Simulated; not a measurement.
# Zr3F2: from a guess to a relaxed structure, part 3 of 3

Where does this trial cell of Zr3F2 go when cell and atoms are let free?

DFT PBE, scalar-relativistic, plane waves, PAW.

### 4 Coarse relaxation, continued

The end of the coarse run is made exact in the group found at a tolerance of 0.06 Å and reduced to its primitive cell.

Input file input.yaml:

```yaml
crystal:
  lattice:
    - [-2.4627002421, 2.4627002421, 3.6622918988]
    - [2.4627002421, -2.4627002421, 3.6622918988]
    - [2.4627002421, 2.4627002421, -3.6622918988]
  atoms:
    - { symbol: Zr, position: [0.75, 0.25, 0.5] }
    - { symbol: Zr, position: [0.25, 0.75, 0.5] }
    - { symbol: Zr, position: [0.5, 0.5, 0.0] }
    - { symbol: F, position: [0.2030539187, 0.2030539187, 0.0] }
    - { symbol: F, position: [0.7969460813, 0.7969460813, 0.0] }
basis:
  ecutwfc: 420
kpoints:
  mp_grid: { grid: [6, 6, 6] }
hamiltonian:
  xc: pbe
scf:
  occupations: { method: gaussian, width: 0.1 }
  lower_state_search: "off"
output:
  forces: true
  stress: true
  eigenvalues: true
relax:
  adjacent_minimum: "off"
  f_tol: 0.04
  max_steps: 70
  cell: { stress_tol: 0.4 }
```

Started as:

```
$ dft run input.yaml --threads 1 --pin off --max-ram 2560MiB --backend cpu --events-out ev --progress --plain --runs-dir out
```

The log of the run, cut to the lines that bear on the results:

```text
[...]
relax step   5: F+E_penalty+E_count = -14167.27299441 eV  Δ(F+E_penalty+E_count) = -2.702e-3 eV  max|allowed force component| = 1.331e-2 eV/Å  Δτ_max = 0.0000 Å  P = -0.168 GPa  Ω = 88.991 Å³  stress off target by 2.33e-1 GPa  SCF on the basis re-selected at this cell (its energy is not [...]
SCF converged after 6 iterations
Free energy (F): -14167.272994 eV
[...]
E sigma→0 (E₀):  -14167.259773 eV
[...]
    - [2.41866817850584, 2.41866817850584, -3.8030703607518745]
  atoms:
    - { symbol: Zr, position: [0.7499999999999999, 0.25000000000000006, 0.49999999999999994] }
    - { symbol: Zr, position: [0.25000000000000006, 0.7499999999999999, 0.49999999999999994] }
    - { symbol: Zr, position: [0.5, 0.5, -2.414656719345881e-34] }
    - { symbol: F, position: [0.20959144071476052, 0.20959144071476052, -4.306345974240563e-34] }
    - { symbol: F, position: [0.7904085592852395, 0.7904085592852395, -4.963182502463621e-34] }
```

It took 29 s on 1 thread of Arm Neoverse V1, shared host; peak memory 0.39 GiB.

### 5 Spin check on a coarse mesh

Input file input.yaml:

```yaml
crystal:
  lattice:
    - [-2.4186681785, 2.4186681785, 3.8030703608]
    - [2.4186681785, -2.4186681785, 3.8030703608]
    - [2.4186681785, 2.4186681785, -3.8030703608]
  atoms:
    - { symbol: Zr, position: [0.75, 0.25, 0.5], spin: 1.0 }
    - { symbol: Zr, position: [0.25, 0.75, 0.5], spin: 1.0 }
    - { symbol: Zr, position: [0.5, 0.5, 0.0], spin: 1.0 }
    - { symbol: F, position: [0.2095914407, 0.2095914407, 0.0] }
    - { symbol: F, position: [0.7904085593, 0.7904085593, 0.0] }
basis:
  ecutwfc: 420
kpoints:
  mp_grid: { grid: [6, 6, 6] }
hamiltonian:
  xc: pbe
scf:
  occupations: { method: gaussian, width: 0.1 }
  lower_state_search: "off"
output:
  forces: true
  stress: true
  eigenvalues: true
  populations: true
magnetization:
  spin_polarized: true
```

Started as:

```
$ dft run input.yaml --threads 1 --pin off --max-ram 2560MiB --backend cpu --events-out ev --progress --plain --runs-dir out
```

The log of the run, cut to the lines that bear on the results:

```text
[...]
SCF converged after 17 iterations
Magnetization: 0.0000 μB (25.0000 up, 25.0000 down)
Absolute magnetization: 0.0000 μB (∫|ρ↑−ρ↓|, with the PAW one-centre terms)
Spin contamination: 0.0000 ħ² per cell (⟨S²⟩ above its minimum at these occupations)
[...]
        0.000000      -0.233450      -0.000000
        0.000000      -0.000000      -0.038206
  P = ⅓ Tr σ = -0.1684 GPa (-1.684 kbar)
--- Band table (eV; the first three rows and the last of 60) ---
[...]
--- Löwdin populations: 5 sites ---
  site symbol       q [e]    m [muB]
     0     Zr     11.5766     0.0000
     1     Zr     11.5766     0.0000
     2     Zr     11.9471    -0.0000
     3      F      7.3647     0.0000
     4      F      7.3647     0.0000
  spilling = 0.003407 (of n_electrons = 50.000000)
```

Wall time 25 s (1 thread of Arm Neoverse V1, shared host); peak memory 0.42 GiB.

Per atom:

| atom | Löwdin electrons |
| --- | --- |
| Zr1 | 11.58 |
| Zr2 | 11.58 |
| Zr3 | 11.95 |
| F4 | 7.36 |
| F5 | 7.36 |

The Löwdin counts miss 0.17 of the 50 electrons, which the atomic orbitals do not span, so they are no charges.

The same cell is solved with trial moments on Zr. The largest site moment that stays is 0.00 μB and the cell's total 0.00 μB. The workflow keeps spin only above 0.25 μB on a site, so the next run goes without spin.

### 6 Relaxation on the finer mesh

The end of the coarse run is made exact in the group found at a tolerance of 0.06 Å and reduced to its primitive cell.

Input file input.yaml:

```yaml
crystal:
  lattice:
    - [-2.4186681785, 2.4186681785, 3.8030703608]
    - [2.4186681785, -2.4186681785, 3.8030703608]
    - [2.4186681785, 2.4186681785, -3.8030703608]
  atoms:
    - { symbol: Zr, position: [0.75, 0.25, 0.5] }
    - { symbol: Zr, position: [0.25, 0.75, 0.5] }
    - { symbol: Zr, position: [0.5, 0.5, 0.0] }
    - { symbol: F, position: [0.2095914407, 0.2095914407, 0.0] }
    - { symbol: F, position: [0.7904085593, 0.7904085593, 0.0] }
basis:
  ecutwfc: 420
kpoints:
  mp_grid: { grid: [12, 12, 12] }
hamiltonian:
  xc: pbe
scf:
  occupations: { method: gaussian, width: 0.1 }
output:
  forces: true
  stress: true
  eigenvalues: true
relax:
  adjacent_minimum: "off"
  f_tol: 0.01
  max_steps: 80
  cell: { stress_tol: 0.05 }
```

Started as:

```
$ dft run input.yaml --threads 1 --pin off --max-ram 2560MiB --backend cpu --events-out ev --progress --plain --runs-dir out
```

The log of the run:

```text
Warning: RAYON_NUM_THREADS=1 ignored (pool sized by the plan → 1); use --threads N
[... 9 set-up lines as earlier in the session ...]
Crystal: 5 atoms, lattice volume = 88.991 Å³
Basis set: ecut = 420 eV, 1729 PW (Γ), exchange–correlation on 72×72×72 points (8 copies of the dense FFT grid, shifted against one another)
Bands: 30, of which v1, the nominal top of the filled ones, is band 25 counted from 1 (24 counted from 0)
[... 1 set-up line as earlier in the session ...]
Space group: I4/mmm (ITA 139), of the structure as read, at distance tolerance 4.5e-5 Å
k-points: 163 of 1728
[... 8 set-up lines as earlier in the session ...]
SCF iter   1: F=—  HF=-14167.280946 eV  |F-HF|=—  |Δ(HF+E_count)|=         —  Δρ=8.73e-3  dr2=3.64e-2  ethr=1.77e-3  ⟨swp⟩=4.3  Hψ=19615  notcnv=0
preconditioner: auto → Kerker (q_TF=auto, 2.478 Å⁻¹)  [metal: Δε(μ)=0.004 eV  Ē_g=6.067 eV  σ=0.100 eV  W_gap=0.03  n_scr=22 (ndim 8)  ℏωp=18.5 eV  f_vac=0.005  D(μ)=4.28/eV (n_scr^D=34)]
SCF iter   2: F=—  HF=-14167.277695 eV  |F-HF|=—  |Δ(HF+E_count)|=   3.25e-3  Δρ=4.79e-3  dr2=1.17e-2  ethr=7.27e-5  ⟨swp⟩=1.0  Hψ=6201  notcnv=0
SCF iter   3: F=—  HF=-14167.277557 eV  |F-HF|=—  |Δ(HF+E_count)|=   1.38e-4  Δρ=9.53e-4  dr2=6.02e-4  ethr=2.35e-5  ⟨swp⟩=2.2  Hψ=8253  notcnv=0
SCF iter   4: F=—  HF=-14167.277589 eV  |F-HF|=—  |Δ(HF+E_count)|=   3.18e-5  Δρ=2.97e-4  dr2=7.19e-5  ethr=1.20e-6  ⟨swp⟩=2.0  Hψ=5938  notcnv=0
SCF iter   5: F=—  HF=-14167.277562 eV  |F-HF|=—  |Δ(HF+E_count)|=   2.69e-5  Δρ=7.19e-5  dr2=5.90e-6  ethr=1.44e-7  ⟨swp⟩=2.1  Hψ=6560  notcnv=0
SCF iter   6: F=—  HF=-14167.277563 eV  |F-HF|=—  |Δ(HF+E_count)|=   8.62e-7  Δρ=2.29e-5  dr2=9.61e-7  ethr=1.18e-8  ⟨swp⟩=2.2  Hψ=6624  notcnv=0
SCF iter   7: F=—  HF=-14167.277563 eV  |F-HF|=—  |Δ(HF+E_count)|=   1.61e-7  Δρ=8.38e-6  dr2=1.24e-7  ethr=1.92e-9  ⟨swp⟩=2.1  Hψ=6412  notcnv=0
SCF iter   8: F=-14167.277563 eV  HF=-14167.277563 eV  |F-HF|=7.93e-10  |Δ(HF+E_count)|=   2.78e-8  Δρ=1.75e-6  dr2=3.57e-9  ethr=2.00e-10  ⟨swp⟩=4.6  Hψ=15914  notcnv=0
SCF 1 converged in 8 iterations: F = -14167.277563 eV  dr2 = 3.57e-9
relax step   1: F+E_penalty+E_count = -14167.27756300 eV  Δ(F+E_penalty+E_count) = +0.000e0 eV  max|allowed force component| = 2.157e-2 eV/Å  Δτ_max = 0.0000 Å  P = -0.198 GPa  Ω = 88.991 Å³  (8 SCF iters, dr2 threshold 1.00e-7 eV, accepted)
Crystal: 5 atoms, lattice volume = 88.706 Å³
[... 2 set-up lines as earlier in the session ...]
iter 1 solved again at ethr=1.35e-6 eV; its pass at ethr=3.10e-3 eV (dr2=6.73e-4 eV) is discarded
SCF iter   1: F=—  HF=-14167.279611 eV  |F-HF|=—  |Δ(HF+E_count)|=         —  Δρ=8.52e-4  dr2=6.70e-4  ethr=1.35e-6  ⟨swp⟩=2.6  Hψ=25398  notcnv=0
preconditioner: auto → Kerker (q_TF=auto, 2.480 Å⁻¹)  [metal: Δε(μ)=0.016 eV  Ē_g=6.062 eV  σ=0.100 eV  W_gap=0.09  n_scr=22 (ndim 8)  ℏωp=18.5 eV  f_vac=0.005  D(μ)=4.42/eV (n_scr^D=34)]
SCF iter   2: F=—  HF=-14167.279472 eV  |F-HF|=—  |Δ(HF+E_count)|=   1.39e-4  Δρ=4.03e-4  dr2=1.42e-4  ethr=1.34e-6  ⟨swp⟩=2.0  Hψ=5814  notcnv=0
SCF iter   3: F=—  HF=-14167.279398 eV  |F-HF|=—  |Δ(HF+E_count)|=   7.42e-5  Δρ=1.21e-4  dr2=1.68e-5  ethr=2.83e-7  ⟨swp⟩=2.1  Hψ=6437  notcnv=0
SCF iter   4: F=—  HF=-14167.279394 eV  |F-HF|=—  |Δ(HF+E_count)|=   3.46e-6  Δρ=3.66e-5  dr2=9.28e-7  ethr=3.36e-8  ⟨swp⟩=2.0  Hψ=6495  notcnv=0
iter 5 did not close the SCF: its close was put off for the readings that it lacked (scf_convergence_deferred on its scf_iter line)
SCF iter   5: F=-14167.279394 eV  HF=-14167.279394 eV  |F-HF|=1.10e-8  |Δ(HF+E_count)|=   5.27e-8  Δρ=8.17e-6  dr2=8.31e-8  ethr=1.86e-9  ⟨swp⟩=2.1  Hψ=6671  notcnv=0
SCF iter   6: F=-14167.279394 eV  HF=-14167.279394 eV  |F-HF|=1.78e-9  |Δ(HF+E_count)|=   1.22e-9  Δρ=2.48e-6  dr2=1.08e-8  ethr=1.66e-10  ⟨swp⟩=2.0  Hψ=15408  notcnv=0
SCF 2 converged in 6 iterations: F = -14167.279394 eV  dr2 = 1.08e-8
relax step   2: F+E_penalty+E_count = -14167.27939427 eV  Δ(F+E_penalty+E_count) = -1.831e-3 eV  max|allowed force component| = 1.126e-2 eV/Å  Δτ_max = 0.0017 Å  P = +0.080 GPa  Ω = 88.706 Å³  energy of the carried Pulay correction = +5.172e-4 eV  (6 SCF iters, dr2 threshold 5.00e-7 eV, accepted)
Crystal: 5 atoms, lattice volume = 88.884 Å³
Basis set: ecut = 420 eV, 1753 PW (Γ), exchange–correlation on 72×72×72 points (8 copies of the dense FFT grid, shifted against one another)
iter 1 solved again at ethr=2.70e-5 eV; its pass at ethr=3.10e-3 eV (dr2=1.35e-2 eV) is discarded
SCF iter   1: F=—  HF=-14167.283298 eV  |F-HF|=—  |Δ(HF+E_count)|=         —  Δρ=3.06e-3  dr2=1.29e-2  ethr=2.70e-5  ⟨swp⟩=2.0  Hψ=24741  notcnv=0
preconditioner: auto → Kerker (q_TF=auto, 2.479 Å⁻¹)  [metal: Δε(μ)=0.005 eV  Ē_g=6.116 eV  σ=0.100 eV  W_gap=0.03  n_scr=22 (ndim 8)  ℏωp=18.5 eV  f_vac=0.006  D(μ)=4.63/eV (n_scr^D=50)]
SCF iter   2: F=—  HF=-14167.281101 eV  |F-HF|=—  |Δ(HF+E_count)|=   2.20e-3  Δρ=1.41e-3  dr2=3.04e-3  ethr=2.58e-5  ⟨swp⟩=2.0  Hψ=5310  notcnv=0
SCF iter   3: F=—  HF=-14167.280314 eV  |F-HF|=—  |Δ(HF+E_count)|=   7.87e-4  Δρ=3.99e-4  dr2=2.56e-4  ethr=6.08e-6  ⟨swp⟩=2.0  Hψ=6693  notcnv=0
SCF iter   4: F=—  HF=-14167.280240 eV  |F-HF|=—  |Δ(HF+E_count)|=   7.44e-5  Δρ=2.14e-4  dr2=5.32e-5  ethr=5.12e-7  ⟨swp⟩=2.0  Hψ=6458  notcnv=0
SCF iter   5: F=—  HF=-14167.280232 eV  |F-HF|=—  |Δ(HF+E_count)|=   7.49e-6  Δρ=6.62e-5  dr2=6.28e-6  ethr=1.06e-7  ⟨swp⟩=2.0  Hψ=6352  notcnv=0
SCF iter   6: F=-14167.280235 eV  HF=-14167.280235 eV  |F-HF|=2.77e-7  |Δ(HF+E_count)|=   2.56e-6  Δρ=1.55e-5  dr2=2.14e-7  ethr=8.28e-10  ⟨swp⟩=3.5  Hψ=20725  notcnv=0
SCF 3 converged in 6 iterations: F = -14167.280235 eV  dr2 = 2.14e-7
relax step   3: F+E_penalty+E_count = -14167.28023507 eV  Δ(F+E_penalty+E_count) = -8.408e-4 eV  max|allowed force component| = 5.228e-3 eV/Å  Δτ_max = 0.0111 Å  P = +0.035 GPa  Ω = 88.884 Å³  energy of the carried Pulay correction = +1.945e-4 eV  (6 SCF iters, dr2 threshold 4.14e-7 eV, accepted)
[... 13 lines left out ...]
relax step   4: F+E_penalty+E_count = -14167.28013557 eV  Δ(F+E_penalty+E_count) = +9.951e-5 eV  max|allowed force component| = 8.616e-4 eV/Å  Δτ_max = 0.0041 Å  P = +0.011 GPa  Ω = 88.973 Å³  energy of the carried Pulay correction = +3.304e-5 eV  (7 SCF iters, dr2 threshold 1.10e-8 eV, accepted)
[... 10 lines left out ...]
relax step   5: F+E_penalty+E_count = -14167.28030046 eV  Δ(F+E_penalty+E_count) = -1.649e-4 eV  max|allowed force component| = 7.997e-4 eV/Å  Δτ_max = 0.0000 Å  P = +0.012 GPa  Ω = 88.973 Å³  stress off target by 7.06e-2 GPa  SCF on the basis re-selected at this cell (its energy is not comparable with the rows above)  (6 SCF iters)
[... 12 lines left out ...]
relax step   6: F+E_penalty+E_count = -14167.28021382 eV  Δ(F+E_penalty+E_count) = +8.664e-5 eV  max|allowed force component| = 8.228e-3 eV/Å  Δτ_max = 0.0028 Å  P = -0.034 GPa  Ω = 89.055 Å³  energy of the carried Pulay correction = -1.318e-4 eV  (7 SCF iters, dr2 threshold 1.25e-8 eV, accepted)
[... 10 lines left out ...]
relax step   7: F+E_penalty+E_count = -14167.28025262 eV  Δ(F+E_penalty+E_count) = -3.879e-5 eV  max|allowed force component| = 1.075e-4 eV/Å  Δτ_max = 0.0008 Å  P = +0.000 GPa  Ω = 89.039 Å³  energy of the carried Pulay correction = -1.019e-4 eV  (6 SCF iters, dr2 threshold 9.35e-9 eV, accepted)
iter 1 solved again at ethr=1.07e-8 eV; its pass at ethr=3.10e-3 eV (dr2=5.35e-6 eV) is discarded
SCF iter   1: F=—  HF=-14167.280376 eV  |F-HF|=—  |Δ(HF+E_count)|=         —  Δρ=1.50e-5  dr2=2.83e-8  ethr=1.07e-8  ⟨swp⟩=4.1  Hψ=35939  notcnv=0
preconditioner: auto → Kerker (q_TF=auto, 2.478 Å⁻¹)  [metal: Δε(μ)=0.001 eV  Ē_g=6.122 eV  σ=0.100 eV  W_gap=0.01  n_scr=22 (ndim 8)  ℏωp=18.5 eV  f_vac=0.005  D(μ)=4.79/eV (n_scr^D=58)]
SCF iter   2: F=—  HF=-14167.280367 eV  |F-HF|=—  |Δ(HF+E_count)|=   9.31e-6  Δρ=8.12e-6  dr2=8.42e-9  ethr=5.66e-11  ⟨swp⟩=2.3  Hψ=8780  notcnv=0
SCF iter   3: F=—  HF=-14167.280367 eV  |F-HF|=—  |Δ(HF+E_count)|=   1.83e-8  Δρ=2.10e-6  dr2=7.92e-10  ethr=1.68e-11  ⟨swp⟩=2.1  Hψ=6423  notcnv=0
SCF iter   4: F=—  HF=-14167.280367 eV  |F-HF|=—  |Δ(HF+E_count)|=   1.20e-9  Δρ=3.18e-7  dr2=9.97e-11  ethr=1.58e-12  ⟨swp⟩=2.0  Hψ=6511  notcnv=0
iter 5 did not close the SCF: its close was put off for the readings that it lacked (scf_convergence_deferred on its scf_iter line)
SCF iter   5: F=-14167.280367 eV  HF=-14167.280367 eV  |F-HF|=1.82e-12  |Δ(HF+E_count)|=  2.73e-11  Δρ=1.31e-7  dr2=3.31e-11  ethr=1.00e-12  ⟨swp⟩=1.0  Hψ=4890  notcnv=0
iter 6 did not close the SCF: its close was put off for the readings that it lacked (scf_convergence_deferred on its scf_iter line)
SCF iter   6: F=-14167.280367 eV  HF=-14167.280367 eV  |F-HF|=1.82e-12  |Δ(HF+E_count)|=  9.09e-12  Δρ=5.13e-8  dr2=1.21e-12  ethr=1.00e-12  ⟨swp⟩=1.0  Hψ=4890  notcnv=0
iter 7 did not close the SCF: its close was put off for the readings that it lacked (scf_convergence_deferred on its scf_iter line)
SCF iter   7: F=-14167.280367 eV  HF=-14167.280367 eV  |F-HF|=3.64e-12  |Δ(HF+E_count)|=  1.82e-12  Δρ=1.17e-8  dr2=5.16e-14  ethr=1.00e-12  ⟨swp⟩=1.0  Hψ=4890  notcnv=0
iter 8 did not close the SCF: its close was put off for the readings that it lacked (scf_convergence_deferred on its scf_iter line)
SCF iter   8: F=-14167.280367 eV  HF=-14167.280367 eV  |F-HF|=1.82e-12  |Δ(HF+E_count)|=    0.00e0  Δρ=2.98e-9  dr2=4.92e-15  ethr=1.00e-12  ⟨swp⟩=1.0  Hψ=4890  notcnv=0
SCF iter   9: F=-14167.280367 eV  HF=-14167.280367 eV  |F-HF|=3.64e-12  |Δ(HF+E_count)|=  3.64e-12  Δρ=6.13e-10  dr2=5.11e-16  ethr=1.00e-12  ⟨swp⟩=1.9  Hψ=11357  notcnv=0
SCF 8 converged in 9 iterations: F = -14167.280367 eV  dr2 = 5.11e-16
relax step   8: F+E_penalty+E_count = -14167.28036697 eV  Δ(F+E_penalty+E_count) = -1.144e-4 eV  max|allowed force component| = 1.071e-4 eV/Å  Δτ_max = 0.0000 Å  P = +0.002 GPa  Ω = 89.039 Å³  stress off target by 1.24e-2 GPa  SCF on the basis re-selected at this cell (its energy is not comparable with the rows above)  (9 SCF iters)
basis re-selected at this cell: Δ(F+E_penalty+E_count) = -1.144e-4 eV, ΔP = +0.002 GPa vs the last step (what re-selecting the basis moved, of the pressure what is left beyond the Pulay correction that the steps carried, after the strain that the cell walked since its last selection, with what the two solves' SCF thresholds leave and, on support functions, any second-order correction that the steps lacked; it is no measure of the basis error at this ecutwfc). This SCF's stress stands 1.24e-2 GPa from its target on what of the cell is left free (relax.cell.stress_tol is 5.00e-2 GPa) and its largest allowed force component is 1.07e-4 eV/Å (relax.f_tol is 1.00e-2 eV/Å): within both
SCF converged after 9 iterations
Free energy (F): -14167.280367 eV
Harris-Foulkes:  -14167.280367 eV  (|F-HF|=3.64e-12)
Internal energy: -14167.256437 eV  (E = F + TS)
E sigma→0 (E₀):  -14167.268402 eV
Entropy (-TS):   -0.023930 eV (-4.786 meV/atom)
Fermi energy:    12.601421 eV
--- Per-component energies (eV) ---
  E_band       = -375.720651
  E_kinetic    = 1414.430507
  E_local      = -3292.860457  (includes V_loc(G=0)·N_el)
  E_nonlocal   = 391.638698
  E_hartree    = 1130.411133
  E_xc         = -643.019816
  E_vxc        = -775.588324  (∫ρ·V_xc dr)
  E_paw        = -9264.003750  (= ΣΔE_a)
  E_vpaw       = -374.167554  (= ΣTr[D̂ρ^β])
  E_aug_tail   = 0.004214  (compensation charges beyond the density's cutoff)
  E_ewald      = -3903.856966
  E_smearing   = -0.023930  (= −TS)
  E_closure    = -0.000000  (closes the sum)
  Σ components = -14167.280367   (vs F -14167.280367, Δ=0.00e0)
--- Forces (eV/Å), atoms counted from 1 ---
  atom   1  Zr     0.00000000     0.00000000     0.00000000
  atom   2  Zr     0.00000000     0.00000000     0.00000000
  atom   3  Zr    -0.00000000     0.00000000    -0.00000000
  atom   4  F     -0.00000000    -0.00000000     0.00010714
  atom   5  F      0.00000000    -0.00000000    -0.00010714
  max |Σ_I F_I| component: 1.04e-17 eV/Å
--- Stress (GPa, compression-positive) ---
       -0.002560       0.000000      -0.000000
        0.000000      -0.002560      -0.000000
        0.000000       0.000000       0.012355
  P = ⅓ Tr σ = 0.0024 GPa (0.024 kbar)
--- Band table (eV; the first three rows and the last of 163) ---
  k-point 0: bands = ["-36.9683", "-36.9004", "-35.9009", "-15.3686", "-15.2644", "-15.2644", "-15.0204", "-15.0204", "-14.8207", "-14.8045", "-14.1903", "-13.8857", "-13.8857", "-12.9769", "4.0664", "4.2262", "4.2262", "4.5116", "4.5116", "5.0091", "8.8660", "10.0689", "11.7565", "11.7565", "12.6016", "12.6016", "12.6123", "12.7654", "14.0230", "15.0904"]
  k-point 1: bands = ["-36.9658", "-36.9021", "-35.9017", "-15.5783", "-15.2418", "-15.1289", "-15.0803", "-15.0158", "-14.8149", "-14.7904", "-14.1108", "-13.8781", "-13.8638", "-12.9680", "4.0446", "4.1630", "4.1938", "4.4246", "4.4642", "5.0087", "8.9942", "10.2123", "11.6977", "11.8149", "12.5937", "12.5985", "12.6596", "12.8859", "14.1167", "15.1671"]
  k-point 2: bands = ["-36.9588", "-36.9068", "-35.9039", "-15.8203", "-15.3549", "-15.1795", "-15.0035", "-14.9344", "-14.8419", "-14.6842", "-14.0060", "-13.8586", "-13.7624", "-12.9410", "3.9616", "3.9894", "4.1095", "4.2328", "4.3374", "5.0053", "9.3339", "10.6118", "11.5856", "11.9758", "12.5791", "12.5843", "12.8048", "13.1766", "14.3469", "15.2712"]
  k-point 162: bands = ["-36.9539", "-36.9042", "-35.9135", "-15.3583", "-15.3500", "-15.3500", "-14.9683", "-14.9683", "-14.9084", "-14.7293", "-14.1321", "-13.8432", "-13.8432", "-13.0357", "3.9566", "4.2800", "4.2800", "4.5084", "4.5084", "5.0686", "10.7088", "10.8008", "11.1108", "11.1108", "11.3506", "12.5355", "13.6135", "13.9493", "13.9493", "13.9851"]
--- Relaxed structure (6 steps of the walk, 6 accepted, 2 SCFs on fresh bases) ---
  F+E_penalty+E_count = -14167.28036697 eV   max|allowed force component| = 1.071e-4 eV/Å   (the final SCF, on the basis selected at the relaxed cell)
  cell:  # Å, volume = 89.0385 Å³
    - [-2.4002187462970257, 2.4002187462970257, 3.8638148866006112]
    - [2.4002187462970257, -2.4002187462970257, 3.8638148866006112]
    - [2.4002187462970257, 2.4002187462970257, -3.8638148866006112]
  atoms:
    - { symbol: Zr, position: [0.75, 0.25, 0.5] }
    - { symbol: Zr, position: [0.25, 0.75, 0.5] }
    - { symbol: Zr, position: [0.5, 0.5, -2.252872313443328e-34] }
    - { symbol: F, position: [0.21228980650247184, 0.21228980650247184, -7.447352916953974e-35] }
    - { symbol: F, position: [0.7877101934975281, 0.7877101934975281, -2.8636424335833167e-34] }
```

Wall time 4 min (1 thread of Arm Neoverse V1, shared host); peak memory 0.6 GiB.

Relaxation path:

| step | energy from step 1 (eV/cell) | largest force component (eV/Å) | pressure (GPa) | volume (Å³) |
| --- | --- | --- | --- | --- |
| 1 | 0.0000 | 0.0216 | -0.20 | 88.99 |
| 2 | -0.0018 | 0.0113 | 0.08 | 88.71 |
| 3 | -0.0027 | 0.0052 | 0.04 | 88.88 |
| 4 | -0.0026 | 0.0009 | 0.01 | 88.97 |
| 5 | -0.0027 | 0.0008 | 0.01 | 88.97 |
| 6 | -0.0027 | 0.0082 | -0.03 | 89.06 |
| 7 | -0.0027 | 0.0001 | 0.00 | 89.04 |
| 8 | -0.0028 | 0.0001 | 0.00 | 89.04 |

Step 1 is the start. Steps 5, 8 each repeat the geometry before them on a plane-wave basis chosen anew, so the energy can jump there without any move.

Lengths and angles in the start's conventional setting:

|  | before | after | change |
| --- | --- | --- | --- |
| a (Å) | 4.837 | 4.800 | -0.8 % |
| b (Å) | 4.837 | 4.800 | -0.8 % |
| c (Å) | 7.606 | 7.728 | +1.6 % |
| volume (Å³/atom) | 17.80 | 17.81 | +0.1 % |
| shortest distance (Å) | 2.209 | 2.223 | +0.7 % |
| space group (0.01 Å) | I4/mmm | I4/mmm | same |

Forces and stress were held to the start's 16 operations: a distortion of lower symmetry was not tested.

### 7 Summary of results

The summary covers parts 1 to 3. Changes of volume or cell count from the first structure of part 1.

| quantity | value |
| --- | --- |
| symmetry at the end (tolerance 0.05 Å) | space group I4/mmm (No. 139) |
| conventional cell | a = 4.800 Å, b = 4.800 Å, c = 7.728 Å, α = 90.00°, β = 90.00°, γ = 90.00° |
| volume | 17.81 Å³/atom |
| energy over the elements (uncorrected; H, N, O, F and Cl as molecules) | -0.92 eV/atom |
| gap on the mesh | none (metal) |

What this shows: The space group I4/mmm (No. 139) is kept, and the volume per atom grows by 12.7 % from the first guess. It lies below the elements, which doesn't yet make it stable: competing phases were not computed in this session. No finished test with a distortion of lower symmetry is shown, so the end may be a saddle point. Other magnetic orders were not searched.
